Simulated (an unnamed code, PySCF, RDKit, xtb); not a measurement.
# WSClOF: which of the isomers drawn lies lowest?

Which of a sample of isomers of WSClOF is the most stable in the gas at 298.15 K, and what are its properties? The sample is small against all isomers, and the most stable one of this formula need not be in it. One structure proposed beforehand is put among the starts (marked given), to see whether the search confirms or beats it.

Plan: many cheap relaxations first (GFN2-xTB), then density-functional screening, relaxation at PBE0-D4/def2-SVP, vibrations and a final energy. The numbers are computed, not measured.

1 further run of the same task is left out (set aside as unsound or not needed).

## 1. Possible bonding patterns

Isomers were drawn by moving bonds and hydrogen atoms under normal valences; this is a sample, not all of them. O–O, O–halogen and N–halogen bonds and N–N–N chains are not drawn. That gives 1 candidate.

```csv
label,SMILES,spin
c583,[O]=[W]([F])(=[S])[Cl],singlet
```

Candidates are built by distance geometry, with a force field where one applies, in up to four conformers (letters a to d). 6 more come from a given structure, shaken or with two atoms exchanged.

## 2. Cheap relaxation of all starts

All 8 starts are relaxed the same way. One of them, c701 (given structure with two atoms exchanged), in full:

Input file start.xyz:

```xyz
5
c701
Cl    -1.689900    -1.116100    -1.367800
F      2.143200    -0.396500    -0.193300
O     -0.364200    -1.116000     1.941000
S      0.114700     2.427900    -0.470000
W     -0.153900     0.127000     0.048800
```

The run is started by

```sh
$ xtb start.xyz --gfn 2 --opt
```

Standard output, cut to the lines that bear on the results:

```text
* xtb version 6.7.1
[...]
          :  # basis functions                  38          :
[...]
          :  # electrons                        32          :
[...]
          :  Hamiltonian                  GFN2-xTB          :
[...]
          :  net charge                          0          :
          :  unpaired electrons                  0          :
[...]
   *** convergence criteria satisfied after 86 iterations ***
[...]
   *** GEOMETRY OPTIMIZATION CONVERGED AFTER 15 ITERATIONS ***
[...]
   *** convergence criteria satisfied after 3 iterations ***
[...]
         ::                     SUMMARY                     ::
         :::::::::::::::::::::::::::::::::::::::::::::::::::::
         :: total energy             -19.193325195672 Eh    ::
         :: gradient norm              0.000291785927 Eh/a0 ::
         :: HOMO-LUMO gap              2.075337810070 eV    ::
         ::.................................................::
         :: SCC energy               -19.247807032331 Eh    ::
         :: -> isotropic ES           -0.023606085848 Eh    ::
         :: -> anisotropic ES         -0.001399409330 Eh    ::
         :: -> anisotropic XC          0.000880973945 Eh    ::
         :: -> dispersion             -0.005018576357 Eh    ::
         :: repulsion energy           0.054481836659 Eh    ::
         :: add. restraining           0.000000000000 Eh    ::
         :: total charge               0.000000000000 e     ::
         :::::::::::::::::::::::::::::::::::::::::::::::::::::
[...]
        16        2.0000           -0.4133364             -11.2475 (HOMO)
        17                         -0.3370691              -9.1721 (LUMO)
[...]
     #   Z          covCN         q      C6AA      α(0)
     1  17          0.866    -0.035   100.226    15.316
     2   9          0.759    -0.275    12.041     4.098
     3   8          0.830    -0.452    22.768     6.397
     4  16          0.947    -0.275   150.899    20.777
     5  74          3.402     1.038   395.192    43.845
[...]
     #   Z sym  total        # sym  WBO       # sym  WBO       # sym  WBO
 ---------------------------------------------------------------------------
     1  17      1.654 --     5      1.395     4      0.116
     2   9      1.237 --     5      1.052
     3   8      2.443 --     5      2.170     4      0.128
     4  16      2.576 --     5      2.255     3      0.128     1      0.116
     5  74      6.871 --     4      2.255     3      2.170     1      1.395
                             2      1.052
 ---------------------------------------------------------------------------
[...]
molecular dipole:
                 x           y           z       tot (Debye)
 q only:       -0.363      -0.424      -0.873
   full:        0.072      -1.515      -1.175       4.878
molecular quadrupole (traceless):
[...]
          | TOTAL ENERGY              -19.193325195672 Eh   |
          | GRADIENT NORM               0.000291785927 Eh/α |
          | HOMO-LUMO GAP               2.075337810070 eV   |
           -------------------------------------------------
[...]
```

## 3. The minima found

8 of the 8 relaxations converged; 6 ended on a minimum already found. 2 distinct structures remain:

```csv
label,start,SMILES after,spin,energy (kcal/mol)
c583a,given,[O]=[W]([F])(=[S])[Cl],singlet,0.0
c853,altered,[O][W]([F])([S])[Cl] ‡,triplet,49.0
```

‡ marks the bonded skeleton alone, with all bonds drawn single: no Lewis structure was assigned that passes a check against the bond lengths.

GFN2-xTB has no spin polarisation, so it can't rank spin states and is rough for open shells.

## 4. Second filter: single points

A choice of the minima (the low ones first, few conformers of a pattern, up to a cap) and the lowest that fell apart get a single point at r2SCAN-D4/def2-SVP on the tight-binding geometry. The first, c583a:

Input file input.yaml:

```yaml
crystal:
  periodic: [false, false, false]
  atoms:
    - {symbol: Cl, position_ang: [-0.073380, 2.073243, -0.116221]}
    - {symbol: F, position_ang: [1.765295, -0.532145, -0.375278]}
    - {symbol: O, position_ang: [-0.370789, -0.524584, 1.658433]}
    - {symbol: S, position_ang: [-1.317281, -1.012776, -1.310716]}
    - {symbol: W, position_ang: [0.046055, -0.077438, 0.102483]}
basis:
  gaussian:
    orbitals: def2-SVP
scf:
  lower_state_search: "off"
output: {orbitals: {seedname: orbitals}}
hamiltonian:
  xc: r2scan
  dispersion: d4
```

The run is started by

```sh
$ dft run input.yaml --threads 2 --pin off --max-ram 5220MiB --events-out events.jsonl --progress --plain --runs-dir runs
```

Standard output, cut to the lines that bear on the results:

```text
Warning: RAYON_NUM_THREADS=2 ignored (pool sized by the plan → 2); use --threads N
Functional definition: r2SCAN
  name "r2SCAN"
[...]
998 factors; their error is unknown
[...]
mean field -29939.80995810 eV, -1100.2677220280 hartree, gradient 2.0e-6 eV, S^2 0.000000; 0 other end points of the search recorded, 0 dependent functions left out
reference -29939.80997943 eV, -1100.2677228119 hartree; 32, 32 occupied and 64, 64 virtual orbitals, 998 factors
Total energy: -29939.85053033 eV, -1100.2692130301 hartree
Checks for a lower state left out: stability, starts, cluster_reference, orbital_swaps, neighbouring_geometries, increment
```

Run time: 4.2 s. Hardware: 2 threads of Arm Neoverse N1, shared host.

Relative energies in kcal/mol, each column from its lowest structure that stays in one piece:

```csv
label,SMILES,spin,GFN2-xTB,r2SCAN-D4/def2-SVP
c583a,[O]=[W]([F])(=[S])[Cl],singlet,0.0,0.0
c853,[O][W]([F])([S])[Cl] ‡,triplet,49.0,61.3
```

‡ marks the bonded skeleton alone, with all bonds drawn single: no Lewis structure was assigned that passes a check against the bond lengths.

## 5. Relaxing the best candidates

2 candidates are relaxed at PBE0-D4/def2-SVP (chosen among the lowest in one piece, with other spins of them). The first, c583a:

Edit input.yaml of step 4 so:

```diff
@@ -9,9 +9,5 @@
 basis:
-  gaussian:
-    orbitals: def2-SVP
-scf:
-  lower_state_search: "off"
-output: {orbitals: {seedname: orbitals}}
-hamiltonian:
-  xc: r2scan
-  dispersion: d4
+  gaussian: {orbitals: def2-SVP}
+hamiltonian: {xc: {name: PBE0}, dispersion: d4}
+scf: {lower_state_search: off}
+relax: {f_tol: 0.003}
```

The run is started by

```sh
$ dft run input.yaml --threads 2 --pin off --max-ram 5220MiB --events-out events.jsonl --progress --plain --runs-dir runs
```

Standard output, cut to the lines that bear on the results:

```text
Warning: RAYON_NUM_THREADS=2 ignored (pool sized by the plan → 2); use --threads N
[...]
Functional definition: PBE0
  name "PBE0"
[...]
964 factors; integrals over basis functions are off by at most 2.4e-4 eV
[...]
mean field -29928.92752167 eV, -1099.8677998657 hartree, gradient 1.8e-6 eV, S^2 0.000000; 0 other end points of the search recorded, 0 dependent functions left out
[...]
reference -29928.92756749 eV, -1099.8678015497 hartree; 32, 32 occupied and 64, 64 virtual orbitals, 964 factors
relax step   1: F+E_penalty+E_count = -29929.08809896 eV  Δ(F+E_penalty+E_count) = +0.000e0 eV  max|allowed force component| = 2.148e0 eV/Å  Δτ_max = 0.0000 Å  (18 SCF iters, accepted)
[...]
relax step   5: F+E_penalty+E_count = -29929.29223094 eV  Δ(F+E_penalty+E_count) = -5.633e-4 eV  max|allowed force component| = 4.685e-3 eV/Å  Δτ_max = 0.0046 Å  (25 SCF iters, accepted)
[...]
relax step   6: F+E_penalty+E_count = -29929.29223437 eV  Δ(F+E_penalty+E_count) = -3.438e-6 eV  max|allowed force component| = 1.205e-3 eV/Å  Δτ_max = 0.0007 Å  (15 SCF iters, accepted)
Total energy: -29929.29228019 eV, -1099.8812044941 hartree
Atom 0 at    -0.187496     2.180197    -0.102038 Å, force     0.000268     0.000760     0.000545 eV/Å
Atom 1 at     1.793944    -0.675038    -0.334415 Å, force    -0.000230    -0.000785    -0.000309 eV/Å
Atom 2 at    -0.344188    -0.534186     1.611373 Å, force     0.000150    -0.000140     0.000173 eV/Å
Atom 3 at    -1.298582    -0.984761    -1.266293 Å, force     0.000777    -0.001040    -0.000008 eV/Å
Atom 4 at     0.086224    -0.059912     0.050073 Å, force    -0.000965     0.001205    -0.000401 eV/Å
Dipole moment:     0.138156     0.214359    -0.115050 e Å
Checks for a lower state left out: stability, starts, cluster_reference, orbital_swaps, neighbouring_geometries, increment
```

It took 23 s on 2 threads of Arm Neoverse N1, shared host.

Energy change by step (eV): 0.0000, -0.1858, -0.1963, -0.2036, -0.2041, -0.2041.

After the run. Bond lengths: Cl1–W5 2.262 Å, F2–W5 1.855 Å, O3–W5 1.688 Å, S4–W5 2.123 Å. Angles: Cl1–W5–F2 115.2°, Cl1–W5–O3 108.0°, Cl1–W5–S4 108.1°, F2–W5–O3 109.5°, F2–W5–S4 109.1°, O3–W5–S4 106.6°.

## 6. After refinement

```csv
label,spin,r2SCAN-D4/def2-SVP (kcal/mol),"PBE0-D4/def2-SVP, relaxed (kcal/mol)",time
c583a,singlet,0.0,0.0,23 s
c853,triplet,61.3,49.5,3.1 min
```

c583a: Bond lengths: Cl1–W5 2.262 Å, F2–W5 1.855 Å, O3–W5 1.688 Å, S4–W5 2.123 Å. Angles: Cl1–W5–F2 115.2°, Cl1–W5–O3 108.0°, Cl1–W5–S4 108.1°, F2–W5–O3 109.5°, F2–W5–S4 109.1°, O3–W5–S4 106.6°.

c853: Bond lengths: Cl1–W5 2.295 Å, F2–W5 1.867 Å, O3–W5 1.684 Å, S4–W5 2.324 Å. Angles: Cl1–W5–F2 121.1°, Cl1–W5–O3 112.0°, Cl1–W5–S4 79.4°, F2–W5–O3 117.5°, F2–W5–S4 113.3°, O3–W5–S4 106.2°.

## 7. Are they minima? Harmonic frequencies

The lowest few in one piece go on as finalists. Harmonic vibrations at PBE0-D4/def2-SVP test each finalist and give the zero-point energy and the thermal terms. The first, c583a:

Input file input.yaml:

```yaml
crystal:
  periodic: [false, false, false]
  atoms:
    - {symbol: Cl, position_ang: [-0.187496, 2.180197, -0.102038]}
    - {symbol: F, position_ang: [1.793944, -0.675038, -0.334415]}
    - {symbol: O, position_ang: [-0.344188, -0.534186, 1.611373]}
    - {symbol: S, position_ang: [-1.298582, -0.984761, -1.266293]}
    - {symbol: W, position_ang: [0.086224, -0.059912, 0.050073]}
basis:
  gaussian:
    orbitals: def2-SVP
hamiltonian:
  xc: pbe0
  dispersion: d4
scf:
  lower_state_search: "off"
phonons: {}
```

The run is started by

```sh
$ dft run input.yaml --threads 2 --pin off --max-ram 5220MiB --events-out events.jsonl --progress --plain --runs-dir runs
```

Standard output, cut to the lines that bear on the results:

```text
Warning: RAYON_NUM_THREADS=2 ignored (pool sized by the plan → 2); use --threads N
[... 2 set-up lines as earlier in the session ...]
[...]
966 factors; integrals over basis functions are off by at most 2.1e-4 eV
[...]
mean field -29929.13299563 eV, -1099.8753508945 hartree, gradient 4.8e-6 eV, S^2 0.000000; 0 other end points of the search recorded, 0 dependent functions left out
[...]
reference -29929.13304148 eV, -1099.8753525795 hartree; 32, 32 occupied and 64, 64 virtual orbitals, 966 factors
[...]
966 factors; integrals over basis functions are off by at most 2.1e-4 eV
mean field -29929.13299468 eV, -1099.8753508595 hartree, gradient 1.6e-6 eV, S^2 0.000000; 0 other end points of the search recorded, 0 dependent functions left out
[...]
reference -29929.13304053 eV, -1099.8753525444 hartree; 32, 32 occupied and 64, 64 virtual orbitals, 966 factors
[...]
966 factors; integrals over basis functions are off by at most 2.1e-4 eV
[...]
reference -29929.13283528 eV, -1099.8753450017 hartree; 32, 32 occupied and 64, 64 virtual orbitals, 966 factors
Total energy: -29929.29225136 eV, -1099.8812034344 hartree
Atom 0 at    -0.187496     2.180197    -0.102038 Å, force     0.000331     0.000741     0.000396 eV/Å
Atom 1 at     1.793944    -0.675038    -0.334415 Å, force    -0.000325    -0.000747    -0.000243 eV/Å
Atom 2 at    -0.344188    -0.534186     1.611373 Å, force     0.000218    -0.000435     0.000764 eV/Å
Atom 3 at    -1.298582    -0.984761    -1.266293 Å, force     0.000867    -0.000959    -0.000090 eV/Å
Atom 4 at     0.086224    -0.059912     0.050073 Å, force    -0.001090     0.001401    -0.000827 eV/Å
Dipole moment:     0.138155     0.214359    -0.115049 e Å
Vibrations: 138.34 154.44 190.01 239.47 286.71 423.29 570.03 714.54 1052.66 cm⁻¹, zero-point energy 0.233679 eV
Checks for a lower state left out: stability, starts, cluster_reference, orbital_swaps, neighbouring_geometries, increment
```

Run time: 1.7 min. Hardware: 2 threads of Arm Neoverse N1, shared host.

## 8. Thermal terms of the finalists

At 298.15 K and 1 atm, ideal gas, rigid rotor and harmonic oscillator:

```csv
label,SMILES,spin,point group,lowest mode (cm⁻¹),zero-point (kcal/mol),G − E (kcal/mol)
c583a,[O]=[W]([F])(=[S])[Cl],singlet,C1,138,5.4,-15.5
c853,[O][W]([F])([S])[Cl] ‡,triplet,C1,110,4.8,-17.3
```

Chiral structures get −RT ln 2 for their mirror image.

‡ marks the bonded skeleton alone, with all bonds drawn single: no Lewis structure was assigned that passes a check against the bond lengths.

## 9. The final energy

Single points at CCSD(T)/def2-SVP + MP2/def2-TZVPP - MP2/def2-SVP on the refined geometries decide the order.

c583a, CCSD(T)/def2-SVP:

Edit input.yaml of step 7 so:

```diff
@@ -11,7 +11,6 @@
     orbitals: def2-SVP
-hamiltonian:
-  xc: pbe0
-  dispersion: d4
-scf:
-  lower_state_search: "off"
-phonons: {}
+magnetization:
+  spin_polarized: false
+correlation:
+  method: ccsd_t
+  frozen_orbitals: {O: 1, Cl: 5, S: 5, F: 1, W: 0}
```

The run is started by

```sh
$ dft run input.yaml --threads 2 --pin off --max-ram 5220MiB --events-out events.jsonl --progress --plain --runs-dir runs
```

Standard output, cut to the lines that bear on the results:

```text
Warning: RAYON_NUM_THREADS=2 ignored (pool sized by the plan → 2); use --threads N
Functional definition: HF
  name "HF"
[...]
885 factors; integrals over basis functions are off by at most 9.7e-4 eV
[...]
mean field -29863.00878862 eV, -1097.4453311074 hartree, gradient 3.6e-6 eV, S^2 0.000000; 1 other end points of the search recorded, 0 dependent functions left out
12 core orbitals not correlated: weight in the atoms' cores, before any rotation towards them, 1.000 or more for the frozen orbitals, at most 0.000 for the correlated occupied ones
reference -29863.00878862 eV, -1097.4453311074 hartree; 20, 20 occupied and 64, 64 virtual orbitals, 885 factors
second order -28.17986764 eV of doubles, -0.00000000 eV of singles
cycle   1  -24.93616779 eV  change     3.2e0 eV  update   3.0e-1
[...]
cycle  14  -26.81673804 eV  change    2.8e-5 eV  update   6.4e-6
perturbative correction -1.35382854 eV, -0.0497522812 hartree
Total energy: -29891.17935520 eV, -1098.4805803346 hartree
```

It took 19 s on 2 threads of Arm Neoverse N1, shared host.

## 10. c583a at MP2/def2-TZVPP

Edit input.yaml of step 9 so:

```diff
@@ -9,8 +9,3 @@
 basis:
-  gaussian:
-    orbitals: def2-SVP
-magnetization:
-  spin_polarized: false
-correlation:
-  method: ccsd_t
-  frozen_orbitals: {O: 1, Cl: 5, S: 5, F: 1, W: 0}
+  gaussian: {orbitals: def2-TZVPP}
+correlation: {method: mp2, frozen_orbitals: {O: 1, Cl: 5, S: 5, F: 1, W: 0}}
```

The run is started by

```sh
$ dft run input.yaml --threads 2 --pin off --max-ram 5220MiB --events-out events.jsonl --progress --plain --runs-dir runs
```

Standard output:

```text
Warning: RAYON_NUM_THREADS=2 ignored (pool sized by the plan → 2); use --threads N
[... 2 set-up lines as earlier in the session ...]
  exchange = exact_x
  correlation = 0
1290 factors; integrals over basis functions are off by at most 7.2e-4 eV
mean field evaluation 1: about -29867.5331 eV, gradient 7.2e1 eV
mean field evaluation 2: about -29867.8495 eV, gradient 7.2e1 eV
mean field evaluation 4: about -29878.0055 eV, gradient 8.0e0 eV
mean field evaluation 8: about -29878.1639 eV, gradient 1.1e0 eV
mean field evaluation 16: about -29878.1697 eV, gradient 2.0e-6 eV
mean field -29878.16966921 eV, -1098.0024831925 hartree, gradient 2.3e-6 eV, S^2 0.000000; 1 other end points of the search recorded, 0 dependent functions left out
12 core orbitals not correlated: weight in the atoms' cores, before any rotation towards them, 1.000 or more for the frozen orbitals, at most 0.000 for the correlated occupied ones
reference -29878.16966921 eV, -1098.0024831925 hartree; 20, 20 occupied and 170, 170 virtual orbitals, 1290 factors
second order -37.28051362 eV of doubles, -0.00000000 eV of singles
Total energy: -29915.45018282 eV, -1099.3725167983 hartree
```

Run time: 9.6 s. Hardware: 2 threads of Arm Neoverse N1, shared host.

## 11. c853 at CCSD(T)/def2-SVP

Input file input.yaml:

```yaml
basis:
  gaussian: {orbitals: def2-SVP}
crystal:
  periodic: [false, false, false]
  atoms:
    - {symbol: Cl, position_ang: [-0.399453, 2.026571, 0.153569]}
    - {symbol: F, position_ang: [1.921835, -0.682067, -0.525701]}
    - {symbol: O, position_ang: [-1.017060, -0.910580, -1.259315]}
    - {symbol: S, position_ang: [-0.599914, -0.351107, 1.891463]}
    - {symbol: W, position_ang: [0.144491, -0.156517, -0.301317]}
magnetization: {spin_polarized: true, initial_magnetization: 2}
correlation: {method: ccsd_t, frozen_orbitals: {O: 1, Cl: 5, S: 5, F: 1, W: 0}}
scf: {omitted_lower_state_checks: [cluster_reference]}
```

The run is started by

```sh
$ dft run input.yaml --threads 2 --pin off --max-ram 5220MiB --events-out events.jsonl --progress --plain --runs-dir runs
```

Standard output, cut to the lines that bear on the results:

```text
Warning: RAYON_NUM_THREADS=2 ignored (pool sized by the plan → 2); use --threads N
[... 2 set-up lines as earlier in the session ...]
[...]
887 factors; integrals over basis functions are off by at most 8.3e-4 eV
[...]
mean field -29862.18986640 eV, -1097.4152362708 hartree, gradient 5.8e-6 eV, S^2 2.033672; 10 other end points of the search recorded, 0 dependent functions left out
12 core orbitals not correlated: weight in the atoms' cores, before any rotation towards them, 1.000 or more for the frozen orbitals, at most 0.000 for the correlated occupied ones
reference -29862.18986640 eV, -1097.4152362708 hartree; 21, 19 occupied and 63, 65 virtual orbitals, 887 factors
second order -25.86789984 eV of doubles, -0.00000000 eV of singles
cycle   1  -23.97526827 eV  change     1.9e0 eV  update   2.6e-1
[...]
cycle  22  -25.51166059 eV  change    1.6e-5 eV  update   3.1e-5
perturbative correction -1.09780080 eV, -0.0403434354 hartree
Total energy: -29888.79932779 eV, -1098.3931159404 hartree
Checks for a lower state left out: cluster_reference
```

Wall time 1.8 min (2 threads of Arm Neoverse N1, shared host); peak memory 0.89 GiB.

## 12. The ranking

Energies in kcal/mol from c583a; G adds the thermal terms to the CCSD(T)/def2-SVP + MP2/def2-TZVPP - MP2/def2-SVP energy. The columns left of the relaxed level are at the tight-binding geometries.

```csv
label,SMILES,spin,r2SCAN-D4/def2-SVP,PBE0-D4/def2-SVP,HF/def2-SVP,MP2/def2-SVP,CCSD(T)/def2-SVP + MP2/def2-TZVPP - MP2/def2-SVP,G,share at equilibrium,T1
c583a,[O]=[W]([F])(=[S])[Cl],singlet,0.0,0.0,0.0,0.0,0.0,0.0,100.0 %,0.022
c853,[O][W]([F])([S])[Cl] ‡,triplet,61.3,49.5,18.9,72.2,54.8,53.1,< 0.1 %,0.029
```

‡ marks the bonded skeleton alone, with all bonds drawn single: no Lewis structure was assigned that passes a check against the bond lengths.

Lowest found: c583a, `[O]=[W]([F])(=[S])[Cl]`, a singlet of point group C1. Bond lengths: Cl1–W5 2.262 Å, F2–W5 1.855 Å, O3–W5 1.688 Å, S4–W5 2.123 Å. Angles: Cl1–W5–F2 115.2°, Cl1–W5–O3 108.0°, Cl1–W5–S4 108.1°, F2–W5–O3 109.5°, F2–W5–S4 109.1°, O3–W5–S4 106.6°.

```xyz
5

Cl   -0.1875    2.1802   -0.1020
F     1.7939   -0.6750   -0.3344
O    -0.3442   -0.5342    1.6114
S    -1.2986   -0.9848   -1.2663
W     0.0862   -0.0599    0.0501
```

(Continued in part 2 of 2.)
